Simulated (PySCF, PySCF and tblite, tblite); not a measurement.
**C5H8GeN2: telling isomers apart by computed NMR**

Can the signals of one isomer of C5H8GeN2 be assigned among several candidates?

Computed with tblite 0.8.0 (tight binding) and PySCF 2.14.0 (DFT, with response routines of our own); each step states its level. Atoms count from 0 throughout.

### Step 1. The starting structure

16 atoms, charge 0, multiplicity 1; geometry from: UFF geometry. This is the first candidate.

Bonds of the start (Å): C0–C1 1.51, C0–H10 1.11, C0–H8 1.11, C0–H9 1.10, C1–N2 1.35, C1–N7 1.35, C3–C4 1.40, C3–H11 1.07, C4–C6 1.39, C4–Ge5 1.93, C6–H15 1.08, C6–N7 1.36, Ge5–H12 1.55, Ge5–H13 1.55, Ge5–H14 1.54, N2–C3 1.37.

### Step 2. GFN2-xTB relaxation, isomer A, conformer 1

What the job is given:

```
{"job": {"xc": "GFN2-xTB", "basis": "xTB", "kind": "relax"}, "charge": 0, "multiplicity": 1}
C      3.152200    -0.071300     0.056100
C      1.648300    -0.028300    -0.016200
N      1.004600     1.149100     0.105400
C     -0.362700     1.211000     0.072500
C     -1.101000     0.024500    -0.043500
Ge    -3.026000     0.062900    -0.041700
C     -0.409100    -1.181000    -0.137100
N      0.954700    -1.187000    -0.104300
H      3.470900    -0.173000     1.115300
H      3.527100    -0.930900    -0.522600
H      3.564300     0.865300    -0.367300
H     -0.866800     2.155300     0.170800
H     -3.521000     1.400700    -0.640000
H     -3.522200    -0.058200     1.418300
H     -3.569600    -1.112600    -0.874400
H     -0.951300    -2.117700    -0.202800
```

Started as:

```sh
$ OMP_NUM_THREADS=1 python ens_run.py task.json out
```

This one command runs the whole study; its stages follow in the order run.

Output:

```text
step      E/eV     max force
  0    -612.84405    3.013
  1    -613.04604    0.973
  2    -613.11315    0.755
  3    -613.17501    0.435
  4    -613.18491    0.334
  5    -613.20442    0.231
  6    -613.21049    0.206
  7    -613.21747    0.138
  8    -613.21936    0.087
  9    -613.22029    0.059
 10    -613.22061    0.044
 11    -613.22078    0.034
 12    -613.22078    0.034
 13    -613.22084    0.031
 14    -613.22098    0.027
 15    -613.22105    0.031
 16    -613.22127    0.032
 17    -613.22142    0.030
 18    -613.22151    0.022
 19    -613.22157    0.030
 20    -613.22161    0.026
 21    -613.22164    0.013
 22    -613.22165    0.007
 23    -613.22166    0.006
 24    -613.22166    0.006
 25    -613.22167    0.005
 26    -613.22167    0.004
 27    -613.22168    0.005
 28    -613.22168    0.005
 29    -613.22168    0.005
 30    -613.22168    0.004
 31    -613.22169    0.004
```

Gain 0.378 eV; displacement 0.06 Å root mean square.

### Step 3. Shieldings, isomer A, conformer 1: KT3/pcSseg-1 in water

What the job is given:

```
{"job": {"xc": "KT3", "basis": "pcSseg-1", "solvent": "water", "kind": "nmr", "pop": true}, "charge": 0, "multiplicity": 1}
C      3.092634    -0.067162     0.048422
C      1.603155    -0.032911     0.006995
N      1.010884     1.152402     0.095230
C     -0.308127     1.174981     0.077992
C     -1.085466     0.025321    -0.026906
Ge    -3.030872     0.065142    -0.029867
C     -0.355996    -1.155761    -0.126938
N      0.962755    -1.190318    -0.110830
H      3.418774    -0.165720     1.083282
H      3.458410    -0.923776    -0.509801
H      3.495133     0.858645    -0.351674
H     -0.765648     2.156914     0.144768
H     -3.514894     1.353350    -0.606934
H     -3.570757    -0.053164     1.358151
H     -3.564100    -1.074226    -0.832553
H     -0.853482    -2.114773    -0.230748
```

Output:

```text
coarse grid: 63336 points
cycle   1  E = -2394.3460039342  dE =  4.642e-01  |g| = 7.242e-01  |ddm| = 3.952e+00
cycle   2  E = -2394.2568384853  dE =  8.917e-02  |g| = 9.315e-01  |ddm| = 1.477e+00
cycle   3  E = -2394.4207558595  dE = -1.639e-01  |g| = 1.795e-01  |ddm| = 9.538e-01
cycle   4  E = -2394.4270084286  dE = -6.253e-03  |g| = 7.570e-02  |ddm| = 1.652e-01
cycle   5  E = -2394.4282371899  dE = -1.229e-03  |g| = 7.631e-03  |ddm| = 5.902e-02
cycle   6  E = -2394.4282470527  dE = -9.863e-06  |g| = 3.387e-03  |ddm| = 1.168e-02
cycle   7  E = -2394.4282490804  dE = -2.028e-06  |g| = 1.052e-03  |ddm| = 3.536e-03
final grid: 134040 points
cycle   8  E = -2394.4282170657  dE =  1.217e-06  |g| = 2.392e-03  |ddm| = 4.881e-03
cycle   9  E = -2394.4282097473  dE =  7.318e-06  |g| = 5.680e-03  |ddm| = 8.388e-03
cycle  10  E = -2394.4282186379  dE = -8.891e-06  |g| = 2.492e-04  |ddm| = 5.909e-03
cycle  11  E = -2394.4282186530  dE = -1.505e-08  |g| = 2.677e-05  |ddm| = 2.116e-04
cycle  12  E = -2394.4282186531  dE = -1.664e-10  |g| = 8.080e-06  |ddm| = 2.883e-05
converged SCF energy = -2394.4282186531

GIAO shielding tensors (ppm)
atom      isotropic    diamagn.    paramagn.     s11        s22        s33       span
  0 C      156.705     247.203     -90.498    132.367    151.579    186.168     53.801
  1 C       22.544     258.990    -236.447    -50.928     -5.932    124.491    175.420
  2 N      -31.131     335.746    -366.878   -235.557   -125.062    267.225    502.782
  3 C       29.169     250.785    -221.616    -75.661     26.961    136.209    211.871
  4 C       66.869     267.843    -200.975    -24.683     45.994    179.295    203.978
  5 Ge    1562.741    2757.711   -1194.971   1478.799   1545.319   1664.104    185.305
  6 C       29.161     250.797    -221.635    -75.691     26.915    136.260    211.952
  7 N      -31.113     335.746    -366.860   -235.570   -125.070    267.299    502.869
  8 H       28.546      27.454       1.092     26.027     26.367     33.243      7.216
  9 H       29.020      28.171       0.849     24.802     28.408     33.850      9.047
 10 H       29.020      28.170       0.850     24.802     28.408     33.851      9.048
 11 H       22.897      32.818      -9.921     17.748     22.014     28.929     11.181
 12 H       27.908      28.747      -0.839     21.251     23.389     39.083     17.832
 13 H       27.831      28.624      -0.793     21.829     22.597     39.067     17.238
 14 H       27.905      28.745      -0.840     21.248     23.384     39.082     17.834
 15 H       22.896      32.819      -9.923     17.746     22.009     28.933     11.187
```

Wall time 42 s (1 thread of Arm Neoverse N1, shared host); peak memory 0.89 GiB.

This run: HOMO -5.98 eV, LUMO -2.05 eV; dipole 1.75 D.

### Step 4. Single-point energy, isomer A, conformer 1: PBE0/def2-SVP in water

Changed since step 3:

```diff
@@ -1,2 +1,2 @@
-{"job": {"xc": "KT3", "basis": "pcSseg-1", "solvent": "water", "kind": "nmr", "pop": true}, "charge": 0, "multiplicity": 1}
+{"job": {"xc": "PBE0", "basis": "def2-SVP", "solvent": "water", "kind": "sp"}, "charge": 0, "multiplicity": 1}
 C      3.092634    -0.067162     0.048422
```

Output:

```text
coarse grid: 63336 points
cycle   1  E = -2380.6983414278  dE =  6.780e-01  |g| = 5.176e-01  |ddm| = 4.454e+00
cycle   2  E = -2380.6845602972  dE =  1.378e-02  |g| = 5.968e-01  |ddm| = 9.229e-01
cycle   3  E = -2380.7462174595  dE = -6.166e-02  |g| = 6.123e-02  |ddm| = 4.909e-01
cycle   4  E = -2380.7468897561  dE = -6.723e-04  |g| = 2.940e-02  |ddm| = 6.609e-02
cycle   5  E = -2380.7470567371  dE = -1.670e-04  |g| = 3.574e-03  |ddm| = 2.629e-02
cycle   6  E = -2380.7470583339  dE = -1.597e-06  |g| = 2.053e-03  |ddm| = 5.677e-03
final grid: 134040 points
cycle   7  E = -2380.7470439061  dE =  1.721e-06  |g| = 3.301e-03  |ddm| = 5.599e-03
cycle   8  E = -2380.7470385915  dE =  5.315e-06  |g| = 5.583e-03  |ddm| = 8.811e-03
cycle   9  E = -2380.7470467261  dE = -8.135e-06  |g| = 2.531e-04  |ddm| = 5.608e-03
cycle  10  E = -2380.7470467413  dE = -1.520e-08  |g| = 2.507e-05  |ddm| = 2.209e-04
cycle  11  E = -2380.7470467415  dE = -1.610e-10  |g| = 3.558e-06  |ddm| = 2.595e-05
converged SCF energy = -2380.7470467415
```

Wall time 19 s (1 thread of Arm Neoverse N1, shared host); peak memory 0.77 GiB.

In short: HOMO -7.25 eV, LUMO -1.07 eV; dipole 1.74 D.

### Step 5. Boltzmann average, isomer A: properties at KT3/pcSseg-1 in water

What the job is given:

```
{"job": {"study": "conf", "smiles": "Cc1nc[c]([GeH3])cn1", "search": {"seed": 1284, "n_embed": 45, "ff_keep": 10, "window": 2.5, "nmax": 2, "temps": [250, 298.15, 350], "t_ref": 298.15, "order": 0.0005}, "level": {"nmr": {"xc": "KT3", "basis": "pcSseg-1", "solvent": "water"}, "sp": {"xc": "PBE0", "basis": "def2-SVP", "solvent": "water"}}, "kind": "conf"}, "charge": 0, "multiplicity": 1}
C      3.092634    -0.067162     0.048422
C      1.603155    -0.032911     0.006995
N      1.010884     1.152402     0.095230
C     -0.308127     1.174981     0.077992
C     -1.085466     0.025321    -0.026906
Ge    -3.030872     0.065142    -0.029867
C     -0.355996    -1.155761    -0.126938
N      0.962755    -1.190318    -0.110830
H      3.418774    -0.165720     1.083282
H      3.458410    -0.923776    -0.509801
H      3.495133     0.858645    -0.351674
H     -0.765648     2.156914     0.144768
H     -3.514894     1.353350    -0.606934
H     -3.570757    -0.053164     1.358151
H     -3.564100    -1.074226    -0.832553
H     -0.853482    -2.114773    -0.230748
```

Output:

```text
conformer  sym    E(xTB)   E(DFT)   G(298.15 K)  weight  dipole/D
    1     Cs      0.000    0.000    0.000   1.0000    1.738

mean shielding (ppm) by class
class atoms           250 K   298.15 K      350 K
  0 C  0            156.705    156.705    156.705
  1 C  1             22.544     22.544     22.544
  2 N  2,7          -31.122    -31.122    -31.122
  3 C  3,6           29.165     29.165     29.165
  4 C  4             66.869     66.869     66.869
  5 Ge 5           1562.741   1562.741   1562.741
  6 H  8,9,10        28.862     28.862     28.862
  7 H  11,15         22.896     22.896     22.896
  8 H  12,13,14      27.881     27.881     27.881
```

The search (ETKDG and KDG, UFF, GFN2-xTB) embedded 45 structures, kept 1 distinct ones after the force field and 1 after xTB; 1 was carried on (window 2.5 kcal/mol at the search's own energies). Energies: PBE0/def2-SVP in water with D3(BJ).

Conformer by conformer (298 K):

```
no.  group  mirror pair  ΔE xTB  ΔE DFT    ΔG  weight (%)  μ (D)     A, B, C (GHz)
  1     Cs           no    0.00    0.00  0.00       100.0   1.74  5.62, 0.64, 0.58
```

Energies in kcal/mol. ΔG holds xTB vibrations and rotation, symmetry numbers and mirror pairs.

Shifts against references run at the same level (13C TMS 185.6, 1H TMS 31.74 ppm of shielding), by class of atoms, at 298 K:

```
        atoms                                          environment    average
           C1  substituted aromatic carbon next to a ring nitrogen      163.0
       C3, C6                  aromatic CH next to a ring nitrogen      156.4
           C4                          substituted aromatic carbon      118.7
           C0                    methyl carbon on an aromatic ring       28.9
     H11, H15   hydrogen on an aromatic CH next to a ring nitrogen       8.84
H12, H13, H14                  hydrogen on a germanium bonded to C       3.86
  H8, H9, H10      hydrogen on a methyl carbon on an aromatic ring       2.88
       N2, N7                          pyridine-type ring nitrogen  -31.1 (σ)
          Ge5                           germanium bonded to C, 3 H   1563 (σ)
```

Effective distances for nuclear Overhauser effects, ⟨r⁻⁶⟩^(−1/6) over all pairs of two classes (Å): H11···H12 3.39.

### Step 6. GFN2-xTB relaxation, isomer B, conformer 1

What the job is given:

```
{"job": {"xc": "GFN2-xTB", "basis": "xTB", "kind": "relax"}, "charge": 0, "multiplicity": 1}
C     -1.060900    -1.688600     0.092000
C      0.162400    -0.833900     0.094500
N      1.384700    -1.444400     0.275600
C      2.526200    -0.714100     0.282000
N      2.488000     0.624900     0.147000
C      1.304300     1.275400    -0.033800
C      0.110900     0.562400    -0.057500
Ge    -1.545700     1.515700    -0.294100
H     -1.589300    -1.578700    -0.878000
H     -1.750100    -1.379600     0.922200
H     -0.813000    -2.758500     0.230500
H      3.471300    -1.226700     0.427300
H      1.302200     2.353000    -0.139200
H     -2.251900     0.993700    -1.581400
H     -1.276400     3.037800    -0.439300
H     -2.470300     1.270500     0.940700
```

Output:

```text
step      E/eV     max force
  0    -612.84207    3.282
  1    -613.08064    1.360
  2    -613.16010    1.086
  3    -613.23042    0.536
  4    -613.23863    0.390
  5    -613.25079    0.169
  6    -613.25282    0.133
  7    -613.25486    0.091
  8    -613.25578    0.078
  9    -613.25676    0.081
 10    -613.25759    0.078
 11    -613.25849    0.098
 12    -613.25911    0.089
 13    -613.25944    0.051
 14    -613.25960    0.026
 15    -613.25960    0.026
 16    -613.25966    0.019
 17    -613.25975    0.014
 18    -613.25977    0.013
 19    -613.25981    0.012
 20    -613.25983    0.011
 21    -613.25985    0.011
 22    -613.25986    0.010
 23    -613.25987    0.008
 24    -613.25988    0.008
 25    -613.25988    0.007
 26    -613.25989    0.006
 27    -613.25990    0.005
 28    -613.25990    0.004
 29    -613.25990    0.005
 30    -613.25990    0.004
 31    -613.25990    0.002
```

Relaxing gained 0.418 eV and moved the atoms by 0.06 Å on average (rms).

### Step 7. Shieldings, isomer B, conformer 1: KT3/pcSseg-1 in water

What the job is given:

```
{"job": {"xc": "KT3", "basis": "pcSseg-1", "solvent": "water", "kind": "nmr", "pop": false}, "charge": 0, "multiplicity": 1}
C     -1.031724    -1.682503     0.094624
C      0.191374    -0.830986     0.105326
N      1.357856    -1.441638     0.269390
C      2.442798    -0.690729     0.279760
N      2.489091     0.619763     0.142765
C      1.326159     1.231120    -0.021217
C      0.112001     0.558584    -0.051414
Ge    -1.568766     1.507911    -0.296505
H     -1.557411    -1.564274    -0.853608
H     -1.705962    -1.372646     0.893918
H     -0.758935    -2.724743     0.231979
H      3.387374    -1.202773     0.414326
H      1.370123     2.309435    -0.133403
H     -2.283103     1.032086    -1.519630
H     -1.294905     2.967782    -0.432857
H     -2.483571     1.292557     0.865134
```

Output:

```text
coarse grid: 63336 points
cycle   1  E = -2394.3492203003  dE =  4.734e-01  |g| = 7.135e-01  |ddm| = 3.984e+00
cycle   2  E = -2394.2629977591  dE =  8.622e-02  |g| = 9.153e-01  |ddm| = 1.522e+00
cycle   3  E = -2394.4200177698  dE = -1.570e-01  |g| = 1.809e-01  |ddm| = 9.759e-01
cycle   4  E = -2394.4264142708  dE = -6.397e-03  |g| = 7.390e-02  |ddm| = 1.615e-01
cycle   5  E = -2394.4275180536  dE = -1.104e-03  |g| = 1.022e-02  |ddm| = 5.983e-02
cycle   6  E = -2394.4275282292  dE = -1.018e-05  |g| = 7.377e-03  |ddm| = 1.774e-02
cycle   7  E = -2394.4275425610  dE = -1.433e-05  |g| = 1.333e-03  |ddm| = 8.120e-03
cycle   8  E = -2394.4275429636  dE = -4.026e-07  |g| = 3.945e-04  |ddm| = 1.640e-03
final grid: 134040 points
cycle   9  E = -2394.4276038702  dE = -5.936e-08  |g| = 7.249e-04  |ddm| = 3.633e-03
cycle  10  E = -2394.4276035096  dE =  3.607e-07  |g| = 1.435e-03  |ddm| = 1.876e-03
cycle  11  E = -2394.4276039706  dE = -4.610e-07  |g| = 2.248e-04  |ddm| = 1.383e-03
cycle  12  E = -2394.4276039818  dE = -1.118e-08  |g| = 2.634e-05  |ddm| = 2.041e-04
cycle  13  E = -2394.4276039819  dE = -1.687e-10  |g| = 7.953e-06  |ddm| = 2.875e-05
converged SCF energy = -2394.4276039819

GIAO shielding tensors (ppm)
atom      isotropic    diamagn.    paramagn.     s11        s22        s33       span
  0 C      156.513     250.700     -94.187    134.145    150.738    184.657     50.512
  1 C       20.125     256.747    -236.622    -75.748     -9.471    145.593    221.341
  2 N      -30.294     333.789    -364.084   -216.759   -127.003    252.879    469.637
  3 C       32.263     253.826    -221.563    -52.027     30.859    117.956    169.984
  4 N      -25.016     334.737    -359.753   -229.980   -127.768    282.699    512.679
  5 C       29.499     250.690    -221.191    -73.887     28.702    133.683    207.571
  6 C       62.679     267.539    -204.860    -24.982     42.720    170.298    195.280
  7 Ge    1569.810    2760.067   -1190.257   1491.343   1552.647   1665.439    174.096
  8 H       28.837      30.599      -1.762     24.058     29.768     32.684      8.626
  9 H       28.839      30.607      -1.768     24.053     29.785     32.679      8.626
 10 H       29.225      29.405      -0.179     24.757     27.784     35.135     10.378
 11 H       22.651      29.109      -6.458     17.441     24.770     25.742      8.301
 12 H       22.974      31.922      -8.949     17.731     21.971     29.219     11.489
 13 H       27.770      29.768      -1.998     21.139     23.446     38.726     17.587
 14 H       28.008      29.823      -1.815     21.195     23.294     39.535     18.340
 15 H       27.770      29.769      -1.999     21.143     23.441     38.727     17.584
```

It took 39 s on 1 thread of Arm Neoverse N1, shared host; peak memory 0.96 GiB.

This run: HOMO -6.10 eV, LUMO -1.94 eV; dipole 3.00 D.

### Step 8. Single-point energy, isomer B, conformer 1: PBE0/def2-SVP in water

Changed since step 7:

```diff
@@ -1,2 +1,2 @@
-{"job": {"xc": "KT3", "basis": "pcSseg-1", "solvent": "water", "kind": "nmr", "pop": false}, "charge": 0, "multiplicity": 1}
+{"job": {"xc": "PBE0", "basis": "def2-SVP", "solvent": "water", "kind": "sp"}, "charge": 0, "multiplicity": 1}
 C     -1.031724    -1.682503     0.094624
```

Output:

```text
coarse grid: 63336 points
cycle   1  E = -2380.6999885907  dE =  6.935e-01  |g| = 5.087e-01  |ddm| = 4.498e+00
cycle   2  E = -2380.6865211393  dE =  1.347e-02  |g| = 5.871e-01  |ddm| = 9.176e-01
cycle   3  E = -2380.7455266734  dE = -5.901e-02  |g| = 6.105e-02  |ddm| = 4.878e-01
cycle   4  E = -2380.7461693189  dE = -6.426e-04  |g| = 3.041e-02  |ddm| = 6.647e-02
cycle   5  E = -2380.7463401133  dE = -1.708e-04  |g| = 5.541e-03  |ddm| = 3.009e-02
cycle   6  E = -2380.7463450713  dE = -4.958e-06  |g| = 3.324e-03  |ddm| = 9.076e-03
cycle   7  E = -2380.7463479533  dE = -2.882e-06  |g| = 3.520e-04  |ddm| = 3.507e-03
final grid: 134040 points
cycle   8  E = -2380.7464187774  dE = -5.307e-08  |g| = 4.316e-04  |ddm| = 2.523e-03
cycle   9  E = -2380.7464187288  dE =  4.862e-08  |g| = 6.260e-04  |ddm| = 1.002e-03
cycle  10  E = -2380.7464188224  dE = -9.367e-08  |g| = 6.349e-05  |ddm| = 5.980e-04
cycle  11  E = -2380.7464188234  dE = -9.304e-10  |g| = 1.425e-05  |ddm| = 6.844e-05
converged SCF energy = -2380.7464188234
```

Run time: 19 s. Hardware: 1 thread of Arm Neoverse N1, shared host; peak memory 0.77 GiB.

In short: HOMO -7.37 eV, LUMO -0.99 eV; dipole 2.99 D.

### Step 9. The ensemble, isomer B: properties at KT3/pcSseg-1 in water

What the job is given:

```
{"job": {"study": "conf", "smiles": "Cc1ncnc[c]1[GeH3]", "search": {"seed": 1284, "n_embed": 45, "ff_keep": 10, "window": 2.5, "nmax": 2, "temps": [250, 298.15, 350], "t_ref": 298.15, "order": 0.0005}, "level": {"nmr": {"xc": "KT3", "basis": "pcSseg-1", "solvent": "water"}, "sp": {"xc": "PBE0", "basis": "def2-SVP", "solvent": "water"}}, "kind": "conf"}, "charge": 0, "multiplicity": 1}
C     -1.031724    -1.682503     0.094624
C      0.191374    -0.830986     0.105326
N      1.357856    -1.441638     0.269390
C      2.442798    -0.690729     0.279760
N      2.489091     0.619763     0.142765
C      1.326159     1.231120    -0.021217
C      0.112001     0.558584    -0.051414
Ge    -1.568766     1.507911    -0.296505
H     -1.557411    -1.564274    -0.853608
H     -1.705962    -1.372646     0.893918
H     -0.758935    -2.724743     0.231979
H      3.387374    -1.202773     0.414326
H      1.370123     2.309435    -0.133403
H     -2.283103     1.032086    -1.519630
H     -1.294905     2.967782    -0.432857
H     -2.483571     1.292557     0.865134
```

Output:

```text
conformer  sym    E(xTB)   E(DFT)   G(298.15 K)  weight  dipole/D
    1     Cs      0.000    0.000    0.000   1.0000    2.995

mean shielding (ppm) by class
class atoms           250 K   298.15 K      350 K
  0 C  0            156.513    156.513    156.513
  1 C  1             20.125     20.125     20.125
  2 N  2            -30.294    -30.294    -30.294
  3 C  3             32.263     32.263     32.263
  4 N  4            -25.017    -25.017    -25.017
  5 C  5             29.499     29.499     29.499
  6 C  6             62.679     62.679     62.679
  7 Ge 7            1569.81    1569.81    1569.81
  8 H  8,9,10        28.967     28.967     28.967
  9 H  11            22.651     22.651     22.651
 10 H  12            22.974     22.974     22.974
 11 H  13,14,15       27.85      27.85      27.85
```

The search (ETKDG and KDG, UFF, GFN2-xTB) embedded 45 structures, kept 1 distinct ones after the force field and 1 after xTB; 1 was carried on (window 2.5 kcal/mol at the search's own energies). Energies: PBE0/def2-SVP in water with D3(BJ).

The conformers at 298 K:

```
no.  group  mirror pair  ΔE xTB  ΔE DFT    ΔG  weight (%)  μ (D)     A, B, C (GHz)
  1     Cs           no    0.00    0.00  0.00       100.0   3.00  2.84, 0.96, 0.72
```

Energies in kcal/mol. ΔG holds xTB vibrations and rotation, symmetry numbers and mirror pairs.

Shifts against references run at the same level (13C TMS 185.6, 1H TMS 31.74 ppm of shielding), by class of atoms, at 298 K:

```
        atoms                                              environment    average
           C1      substituted aromatic carbon next to a ring nitrogen      165.4
           C5                      aromatic CH next to a ring nitrogen      156.1
           C3                 aromatic CH between two ring heteroatoms      153.3
           C6                              substituted aromatic carbon      122.9
           C0                        methyl carbon on an aromatic ring       29.0
          H11  hydrogen on an aromatic CH between two ring heteroatoms       9.09
          H12       hydrogen on an aromatic CH next to a ring nitrogen       8.76
H13, H14, H15                      hydrogen on a germanium bonded to C       3.89
  H8, H9, H10          hydrogen on a methyl carbon on an aromatic ring       2.77
           N2                              pyridine-type ring nitrogen  -30.3 (σ)
           N4                              pyridine-type ring nitrogen  -25.0 (σ)
          Ge7                               germanium bonded to C, 3 H   1570 (σ)
```

Effective distances for nuclear Overhauser effects, ⟨r⁻⁶⟩^(−1/6) over all pairs of two classes (Å): H12···H13 3.22; H8···H13 3.38.

(Continued in part 2 of 4.)
